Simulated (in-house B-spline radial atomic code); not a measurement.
# Mc⁴⁵⁺: excited configurations in jj coupling

Wanted: excitation energies of Mc⁴⁵⁺ as differences of total energies (ΔSCF).

Program: in-house B-spline radial atomic code version 1. Level of theory: Dirac-Hartree-Fock, average of configuration, Fermi nucleus, basis-set limit. These are calculated values, not measurements, unless marked.

## Step 1: What is computed

- element: moscovium (Z = 115)
- charge: +45
- electrons: 70
- configuration: 1s2 2s2 2p6 3s2 3p6 3d10 4s2 4p6 4d10 4f14 5s2 5p6 5d-2
- Hamiltonian: Dirac-Coulomb
- nucleus: Fermi, rms radius 6.104 fm

In configurations, a minus sign after the shell means j = l − 1/2 and a plus sign j = l + 1/2; the count of electrons follows.

The configuration is taken from the isoelectronic series, and need not be the lowest at this charge.

Settings, as recorded:

```ini
Z = 115
electrons = 70.0
configuration = 1s2 2s2 2p6 3s2 3p6 3d10 4s2 4p6 4d10 4f14 5s2 5p6 5d-2
hamiltonian = dirac
method = hf
spin_polarised = False
nucleus = fermi
rms_radius = 6.103572572549927
mass_number = 290
atomic_mass = 290.196235
speed_of_light = 137.035999084
```

From the earlier run of the reference: total energy -49872.484579 hartree. Levels, eight at most:

```csv
orbital,occupation,energy (eV),<r> (bohr)
4d3/2,4,-3448.84,0.2447
4d5/2,6,-3299.77,0.2556
4f5/2,6,-2779.05,0.2333
4f7/2,8,-2734.39,0.2383
5s1/2,2,-2403.57,0.4097
5p1/2,2,-2278.20,0.4117
5p3/2,4,-1956.86,0.4746
5d3/2,2,-1777.51,0.4812
```

## Step 2: Configuration 1s2 2s2 2p6 3s2 3p6 3d10 4s2 4p6 4d-4 4d+5 4f14 5s2 5p6 5d+2 9f-1

The settings differ from step 1 so:

```diff
@@ -2,3 +2,3 @@
 electrons = 70.0
-configuration = 1s2 2s2 2p6 3s2 3p6 3d10 4s2 4p6 4d10 4f14 5s2 5p6 5d-2
+configuration = 1s2 2s2 2p6 3s2 3p6 3d10 4s2 4p6 4d-4 4d+5 4f14 5s2 5p6 5d+2 9f-1
 hamiltonian = dirac
```

Main fields of the result record, rounded:

```text
{
  "status": "converged",
  "scf [iteration, energy, orbital gradient]": [
    [1, -49449.557413, 10.6],
    [2, -49735.2059878, 3.11],
    [3, -49758.924272, 1.1],
    [4, -49762.0548597, 0.394],
    [5, -49762.4654904, 0.115],
    [6, -49762.5071186, 0.00215],
    [7, -49762.5071284, 0.000136],
    [8, -49762.5071284, 6.69e-06],
    [9, -49762.5071284, 6.53e-08]
  ],
  "energy [hartree]": {"total": -49762.5071284, "kinetic": 73807.1986029, "nuclear": -135708.916423, "coulomb": 12771.8726924, "exact_exchange": -632.662001226},
  "breit [hartree]": {"gaunt": 97.79804, "retardation": -9.727979, "frequency_dependence": -2.872565},
  "qed [hartree]": {"uehling": -38.02193, "wichmann_kroll": 2.432916},
  "recoil [hartree]": 0.04396338,
  "orbitals [hartree, bohr; first row names the columns]": [
    ["name", "occ", "eps", "<r>"],
    ["1s1/2", 2.0, -7673.1016, 0.0093174],
    ["2s1/2", 2.0, -1640.8573, 0.038155],
    ["2p1/2", 2.0, -1602.0857, 0.02933],
    ["2p3/2", 4.0, -1136.868, 0.043245],
    ["3s1/2", 2.0, -493.11706, 0.10147],
    ["3p1/2", 2.0, -473.9735, 0.093502],
    ["3p3/2", 4.0, -359.68442, 0.11803],
    ["3d3/2", 4.0, -329.67898, 0.10056],
    ["3d5/2", 6.0, -310.87741, 0.10722],
    ["4s1/2", 2.0, -187.56286, 0.21626],
    ["4p1/2", 2.0, -178.07385, 0.21137],
    ["4p3/2", 4.0, -143.98673, 0.25316],
    ["4d3/2", 4.0, -129.2492, 0.24376],
    ["4d5/2", 5.0, -123.85189, 0.25425],
    ["4f5/2", 6.0, -104.76014, 0.23196],
    ["4f7/2", 8.0, -103.03756, 0.23687],
    ["5s1/2", 2.0, -90.167702, 0.40708],
    ["5p1/2", 2.0, -85.289823, 0.40822],
    ["5p3/2", 4.0, -73.672055, 0.47066],
    ["5d5/2", 2.0, -65.007635, 0.49211],
    ["9f5/2", 1.0, -14.879562, 2.1932]
  ],
  "sum_r [bohr^k]": {"-1": 1181.258, "1": 16.32583, "2": 9.96073},
  "energy_minus_base [hartree]": 109.977451
}
```

It took 1.9 s on 1 thread, shared host.

energy_minus_base is the energy less that of the reference run.

## Step 3: Configuration 1s2 2s2 2p6 3s2 3p6 3d10 4s2 4p6 4d10 4f14 5s2 5p6 5d+2

The settings differ from step 2 so:

```diff
@@ -2,3 +2,3 @@
 electrons = 70.0
-configuration = 1s2 2s2 2p6 3s2 3p6 3d10 4s2 4p6 4d-4 4d+5 4f14 5s2 5p6 5d+2 9f-1
+configuration = 1s2 2s2 2p6 3s2 3p6 3d10 4s2 4p6 4d10 4f14 5s2 5p6 5d+2
 hamiltonian = dirac
```

From the record:

```text
{
  "status": "converged",
  "scf [iteration, energy, orbital gradient]": [
    [1, -49561.9778772, 10.5],
    [2, -49840.3846166, 2.99],
    [3, -49865.2073462, 1.1],
    [4, -49868.406111, 0.4],
    [5, -49868.8110656, 0.108],
    [6, -49868.8547816, 0.00222],
    [7, -49868.8547893, 0.000145],
    [8, -49868.8547893, 6.83e-06],
    [9, -49868.8547893, 7.15e-08]
  ],
  "energy [hartree]": {"total": -49868.8547893, "kinetic": 73907.4805063, "nuclear": -136097.770506, "coulomb": 12962.1578746, "exact_exchange": -640.722664106},
  "breit [hartree]": {"gaunt": 97.94784, "retardation": -9.752971, "frequency_dependence": -2.873601},
  "qed [hartree]": {"uehling": -38.01424, "wichmann_kroll": 2.432427},
  "recoil [hartree]": 0.04396851,
  "orbitals [hartree, bohr; first row names the columns]": [
    ["name", "occ", "eps", "<r>"],
    ["1s1/2", 2.0, -7669.6571, 0.0093174],
    ["2s1/2", 2.0, -1637.4323, 0.038157],
    ["2p1/2", 2.0, -1598.6189, 0.029331],
    ["2p3/2", 4.0, -1133.4938, 0.043251],
    ["3s1/2", 2.0, -490.01395, 0.10151],
    ["3p1/2", 2.0, -470.8204, 0.093539],
    ["3p3/2", 4.0, -356.65902, 0.11811],
    ["3d3/2", 4.0, -326.53563, 0.10063],
    ["3d5/2", 6.0, -307.84105, 0.10719],
    ["4s1/2", 2.0, -185.01879, 0.21669],
    ["4p1/2", 2.0, -175.43353, 0.21182],
    ["4p3/2", 4.0, -141.7107, 0.25391],
    ["4d3/2", 4.0, -126.74412, 0.24472],
    ["4d5/2", 6.0, -121.42011, 0.25553],
    ["4f5/2", 6.0, -102.19281, 0.23326],
    ["4f7/2", 8.0, -100.60542, 0.23829],
    ["5s1/2", 2.0, -88.385749, 0.40956],
    ["5p1/2", 2.0, -83.504828, 0.41103],
    ["5p3/2", 4.0, -72.114551, 0.47435],
    ["5d5/2", 2.0, -63.52495, 0.49664]
  ],
  "sum_r [bohr^k]": {"-1": 1184.64, "1": 14.45727, "2": 4.689891},
  "energy_minus_base [hartree]": 3.62978966
}
```

Run time: 0.54 s. Hardware: 1 thread, shared host.

## Step 4: Run with 1s2 2s2 2p6 3s2 3p6 3d10 4s2 4p6 4d10 4f14 5s2 5p6 5d-1 5d+1

The settings differ from step 3 so:

```diff
@@ -2,3 +2,3 @@
 electrons = 70.0
-configuration = 1s2 2s2 2p6 3s2 3p6 3d10 4s2 4p6 4d10 4f14 5s2 5p6 5d+2
+configuration = 1s2 2s2 2p6 3s2 3p6 3d10 4s2 4p6 4d10 4f14 5s2 5p6 5d-1 5d+1
 hamiltonian = dirac
```

From the record:

```text
{
  "status": "converged",
  "scf [iteration, energy, orbital gradient]": [
    [1, -49564.1716839, 10.5],
    [2, -49841.5322061, 2.93],
    [3, -49866.9542078, 1.08],
    [4, -49870.2045908, 0.39],
    [5, -49870.6100066, 0.11],
    [6, -49870.6550414, 0.00234],
    [7, -49870.6550496, 0.000148],
    [8, -49870.6550497, 7.03e-06],
    [9, -49870.6550497, 8.3e-08]
  ],
  "energy [hartree]": {"total": -49870.6550497, "kinetic": 73912.9951092, "nuclear": -136108.804141, "coulomb": 12965.5389773, "exact_exchange": -640.384995436},
  "breit [hartree]": {"gaunt": 97.9694, "retardation": -9.75284, "frequency_dependence": -2.872165},
  "qed [hartree]": {"uehling": -38.0139, "wichmann_kroll": 2.432406},
  "recoil [hartree]": 0.0439707,
  "orbitals [hartree, bohr; first row names the columns]": [
    ["name", "occ", "eps", "<r>"],
    ["1s1/2", 2.0, -7669.5588, 0.0093174],
    ["2s1/2", 2.0, -1637.3488, 0.038157],
    ["2p1/2", 2.0, -1598.5529, 0.029331],
    ["2p3/2", 4.0, -1133.3958, 0.043251],
    ["3s1/2", 2.0, -489.95379, 0.10151],
    ["3p1/2", 2.0, -470.76865, 0.093539],
    ["3p3/2", 4.0, -356.59629, 0.11811],
    ["3d3/2", 4.0, -326.50668, 0.10063],
    ["3d5/2", 6.0, -307.76393, 0.1072],
    ["4s1/2", 2.0, -184.96702, 0.2167],
    ["4p1/2", 2.0, -175.41265, 0.21179],
    ["4p3/2", 4.0, -141.65451, 0.25393],
    ["4d3/2", 4.0, -126.74348, 0.2447],
    ["4d5/2", 6.0, -121.34237, 0.25557],
    ["4f5/2", 6.0, -102.16071, 0.2333],
    ["4f7/2", 8.0, -100.54627, 0.2383],
    ["5s1/2", 2.0, -88.357829, 0.40961],
    ["5p1/2", 2.0, -83.613684, 0.41136],
    ["5p3/2", 4.0, -72.013903, 0.47445],
    ["5d3/2", 1.0, -65.329018, 0.48105],
    ["5d5/2", 1.0, -63.489051, 0.49678]
  ],
  "sum_r [bohr^k]": {"-1": 1184.735, "1": 14.44362, "2": 4.674677},
  "energy_minus_base [hartree]": 1.8295293
}
```

It took 0.58 s on 1 thread, shared host.

## Step 5: Energies above the reference

| net move | configuration | energy above the reference (eV) | largest <r> (bohr) |
| --- | --- | --- | --- |
| 5d3/2 → 5d5/2 | 1s2 2s2 2p6 3s2 3p6 3d10 4s2 4p6 4d10 4f14 5s2 5p6 5d-1 5d+1 | 49.784 | 0.497 |
| 2×5d3/2 → 2×5d5/2 | 1s2 2s2 2p6 3s2 3p6 3d10 4s2 4p6 4d10 4f14 5s2 5p6 5d+2 | 98.772 | 0.497 |
| 4d5/2, 2×5d3/2 → 2×5d5/2, 9f5/2 | 1s2 2s2 2p6 3s2 3p6 3d10 4s2 4p6 4d-4 4d+5 4f14 5s2 5p6 5d+2 9f-1 | 2992.64 | 2.19 |

**Reading.** At the bottom stands 5d3/2 → 5d5/2 (49.784 eV), at the top 4d5/2, 2×5d3/2 → 2×5d5/2, 9f5/2 (2992.64 eV). 1 of them lies more than 2 % above the ionisation threshold that Koopmans' theorem gives (1777.51 eV), where such states can decay by emitting an electron. Two partly filled shells share a symmetry and can mix in the average, which may lower the energy, for: 4d5/2, 2×5d3/2 → 2×5d5/2, 9f5/2. These are averages over configurations, without correlation, not spectroscopic levels.
